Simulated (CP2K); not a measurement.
# AlCl3 (aluminium trichloride (monomer)) at PM6

Aim: the energy change on altering one bond length of AlCl3 (aluminium trichloride (monomer)) at PM6, from 2 runs. 

The results are computed with CP2K 2026.2.

2 further runs of the same task are left out: 1 that didn't finish, 1 set aside as unsound or not needed.

### 1 Starting point

The species is AlCl3 (4 atoms), meant as a singlet with charge 0. SMILES: `[Cl][Al]([Cl])[Cl]`. Geometry: a GFN2-xTB relaxation, a rough one for these elements and not checked as a minimum.

Bond lengths: Cl1–Al2 2.030 Å, Al2–Cl3 2.029 Å, Al2–Cl4 2.030 Å. Angles: Cl1–Al2–Cl3 120.0°, Cl1–Al2–Cl4 119.9°, Cl3–Al2–Cl4 120.0°.

### 2 Energy and gradient at PM6

Input file molecule.xyz:

```xyz
4

Cl    -1.119420    -0.106450     1.690130
Al     0.000870     0.000010     0.000110
Cl     1.690350    -1.111440    -0.170720
Cl    -0.571800     1.217890    -1.519520
```

Input file calc.inp:

```
&GLOBAL
 PROJECT_NAME calc
 RUN_TYPE ENERGY_FORCE
 PRINT_LEVEL MEDIUM
&END

&FORCE_EVAL
 METHOD QUICKSTEP
 &DFT
  CHARGE 0
  MULTIPLICITY 1
  &QS
   METHOD PM6
   EPS_DEFAULT 1.0E-10
   &SE
    &COULOMB
     CUTOFF [angstrom] 50
     RC_RANGE [angstrom] 0
    &END
    &EXCHANGE
     CUTOFF [angstrom] 50
     RC_RANGE [angstrom] 0
    &END
   &END
  &END
  &POISSON
   PERIODIC NONE
   POISSON_SOLVER ANALYTIC
  &END
  &SCF
   SCF_GUESS ATOMIC
   EPS_SCF 1.0E-06
   MAX_SCF 150
   &DIAGONALIZATION
    ALGORITHM STANDARD
   &END
   &MIXING
    METHOD DIRECT_P_MIXING
    ALPHA 0.4
   &END
  &END
  &PRINT
   &MOMENTS
    PERIODIC F
    REFERENCE COM
    MAX_MOMENT 1
   &END
   &MO ON
    ENERGIES T
    OCCUPATION_NUMBERS T
    NDIGITS 6
    &EACH
     QS_SCF 0
    &END
    ADD_LAST NUMERIC
   &END
   &HIRSHFELD OFF
   &END
  &END
 &END
 &SUBSYS
  &CELL
   ABC [angstrom] 10.8 10.3 11.2
   PERIODIC NONE
  &END
  &TOPOLOGY
   COORD_FILE_NAME molecule.xyz
   COORD_FILE_FORMAT XYZ
   &CENTER_COORDINATES
   &END
  &END
 &END
 &PRINT
  &FORCES ON
  &END
 &END
&END
```

The run is started by

```
OMP_NUM_THREADS=1 cp2k.psmp -i calc.inp -o calc.out
```

Log:

```text
CP2K| version string:                                       CP2K version 2026.2
[...]
 GLOBAL| Method name                                                        CP2K
[...]
 GLOBAL| Run type                                                   ENERGY_FORCE
[...]
                             - Atoms:                                          4
[...]
                             - Spherical basis functions:                     36
[...]
 Number of electrons:                                                         24
[...]
     1 P_Mix/Diag. 0.40E+00    0.0     0.48085656       -27.7205272316 -2.77E+01
[...]
    14 DIIS/Diag.  0.26E-06    0.0     0.00000074       -30.1356054455 -3.22E-11
  *** SCF run converged in    14 steps ***
  Core-core repulsion energy [eV]:                            925.89464858686290
  Core Hamiltonian energy [eV]:                             -1317.09414680105783
  Two-electron integral energy [eV]:                         -857.66405862522902
  Electronic energy [eV]:                                   -1745.92617611367245
  Total energy [eV]:                                         -820.03152752680955
  Atomic reference energy [eV]:                               814.00854121977807
  Heat of formation [kcal/mol]:                              -138.89337482866969
[...]
 SE_DIPOLE| Moment [Debye]         -0.01012161       0.00179082       0.00196110
 SE_DIPOLE| Derivative [a.u.]       0.00000000       0.00000000       0.00000000
 ENERGY| Total FORCE_EVAL ( QS ) energy [hartree]            -30.135605445485012
 FORCES| Atomic forces [hartree/bohr]
 FORCES|   Atom     x               y               z               |f|
 FORCES|      1 -1.06270933E-02 -1.02349881E-03  1.60987763E-02   1.93171752E-02
 FORCES|      2 -3.37375541E-04  7.27147579E-05  2.37396501E-04   4.18887563E-04
 FORCES|      3  1.64729042E-02 -1.08251850E-02 -1.64587705E-03   1.97800434E-02
 FORCES|      4 -5.50843540E-03  1.17759691E-02 -1.46902957E-02   1.96168575E-02
 FORCES| Sum     3.33066907E-16 -1.11022302E-16 -3.95516953E-16
 FORCES| Total atomic force                                       5.28860261E-16
[...]
```

Wall time 0.26 s (1 thread of Arm Neoverse V1, shared host).

### 3 The distorted shape

Input file molecule.xyz:

```xyz
4

Cl    -1.004877    -0.350044     1.994079
Al     0.115413    -0.243584     0.304059
Cl     1.804893    -1.355034     0.133229
Cl    -0.571800     1.217890    -1.519520
```

Input file gas.inp:

```
&GLOBAL
    PROJECT_NAME gas
    RUN_TYPE ENERGY_FORCE
    PRINT_LEVEL MEDIUM
&END GLOBAL

&FORCE_EVAL
    METHOD QS
    &DFT
        &QS
            METHOD PM6
            EPS_DEFAULT 1.0E-10
            &SE
                &COULOMB
                    CUTOFF [angstrom] 50
                    RC_RANGE [angstrom] 0
                &END COULOMB
                &EXCHANGE
                    CUTOFF [angstrom] 50
                    RC_RANGE [angstrom] 0
                &END EXCHANGE
            &END SE
        &END QS
        &POISSON
            PERIODIC NONE
            POISSON_SOLVER ANALYTIC
        &END POISSON
        &SCF
            SCF_GUESS ATOMIC
            EPS_SCF 1.0E-06
            MAX_SCF 150
            &DIAGONALIZATION
                ALGORITHM STANDARD
            &END DIAGONALIZATION
            &MIXING
                METHOD DIRECT_P_MIXING
                ALPHA 0.4
            &END MIXING
        &END SCF
        &PRINT
            &MOMENTS
                PERIODIC F
                REFERENCE COM
                MAX_MOMENT 1
            &END MOMENTS
            &MO ON
                ENERGIES T
                OCCUPATION_NUMBERS T
                NDIGITS 6
                &EACH
                    QS_SCF 0
                &END EACH
                ADD_LAST NUMERIC
            &END MO
            &HIRSHFELD OFF
            &END HIRSHFELD
        &END PRINT
    &END DFT
    &SUBSYS
        &CELL
            ABC 10.8 10.6 11.5
            PERIODIC NONE
        &END CELL
        &TOPOLOGY
            COORD_FILE_NAME molecule.xyz
            COORD_FILE_FORMAT XYZ
            &CENTER_COORDINATES
            &END CENTER_COORDINATES
        &END TOPOLOGY
    &END SUBSYS
    &PRINT
        &FORCES ON
        &END FORCES
    &END PRINT
&END FORCE_EVAL
```

The run is started by

```
OMP_NUM_THREADS=1 cp2k.psmp -i gas.inp -o gas.out
```

Log:

```text
CP2K| version string:                                       CP2K version 2026.2
[...]
 GLOBAL| Method name                                                        CP2K
[...]
 GLOBAL| Run type                                                   ENERGY_FORCE
[...]
                             - Atoms:                                          4
[...]
                             - Spherical basis functions:                     36
[...]
 Number of electrons:                                                         24
[...]
     1 P_Mix/Diag. 0.40E+00    0.0     0.54701501       -27.8864666933 -2.79E+01
[...]
    15 DIIS/Diag.  0.15E-06    0.0     0.00000021       -30.0950695064 -5.35E-12
  *** SCF run converged in    15 steps ***
  Core-core repulsion energy [eV]:                            877.85779131148445
  Core Hamiltonian energy [eV]:                             -1314.91984834052778
  Two-electron integral energy [eV]:                         -763.73286299725373
  Electronic energy [eV]:                                   -1696.78627983915453
  Total energy [eV]:                                         -818.92848852767008
  Atomic reference energy [eV]:                               814.00854121977807
  Heat of formation [kcal/mol]:                              -113.45668921322063
[...]
 SE_DIPOLE| Moment [Debye]         -0.86040012       1.81204012      -2.25721769
 SE_DIPOLE| Derivative [a.u.]       0.00000000       0.00000000       0.00000000
 ENERGY| Total FORCE_EVAL ( QS ) energy [hartree]            -30.095069506373676
 FORCES| Atomic forces [hartree/bohr]
 FORCES|   Atom     x               y               z               |f|
 FORCES|      1 -7.02836706E-03  3.17025218E-03  3.45725732E-03   8.44991542E-03
 FORCES|      2 -2.47949582E-02  5.20491938E-02 -6.46079598E-02   8.65915526E-02
 FORCES|      3  6.70961119E-03 -1.85216877E-03 -5.43799171E-03   8.83295903E-03
 FORCES|      4  2.51137141E-02 -5.33672772E-02  6.65886942E-02   8.89540280E-02
 FORCES| Sum    -3.33066907E-16 -1.11022302E-16 -1.80411242E-16
 FORCES| Total atomic force                                       3.94724882E-16
[...]
```

It took 0.26 s on 1 thread of Arm Neoverse V1, shared host.

### 4 Summary of results

At PM6:

| quantity | value |
| --- | --- |
| first shape: total energy | -30.13561 Eh |
| first shape: dipole moment | 0.01 D |
| first shape: HOMO energy | -11.47 eV |
| first shape: heat of formation at this unrelaxed shape | -138.9 kcal/mol |
| first shape: largest force on an atom | 1.017 eV/Å |
| distorted shape: total energy | -30.09507 Eh |
| distorted shape: dipole moment | 3.02 D |
| distorted shape: HOMO energy | -10.87 eV |
| distorted shape: heat of formation at this unrelaxed shape | -113.5 kcal/mol |
| distorted shape: largest force on an atom | 4.574 eV/Å |
| energy change with the Al2–Cl4 bond stretched from 2.030 to 2.436 Å | 1.103 eV |

**Reading.** With the Al2–Cl4 bond stretched from 2.030 to 2.436 Å the energy rises by 1.10 eV (106 kJ/mol). The first shape isn't relaxed at this level, so the change isn't measured from a minimum. The largest force (first shape) is 1.02 eV/Å: the shape isn't a stationary point for this species at this level.
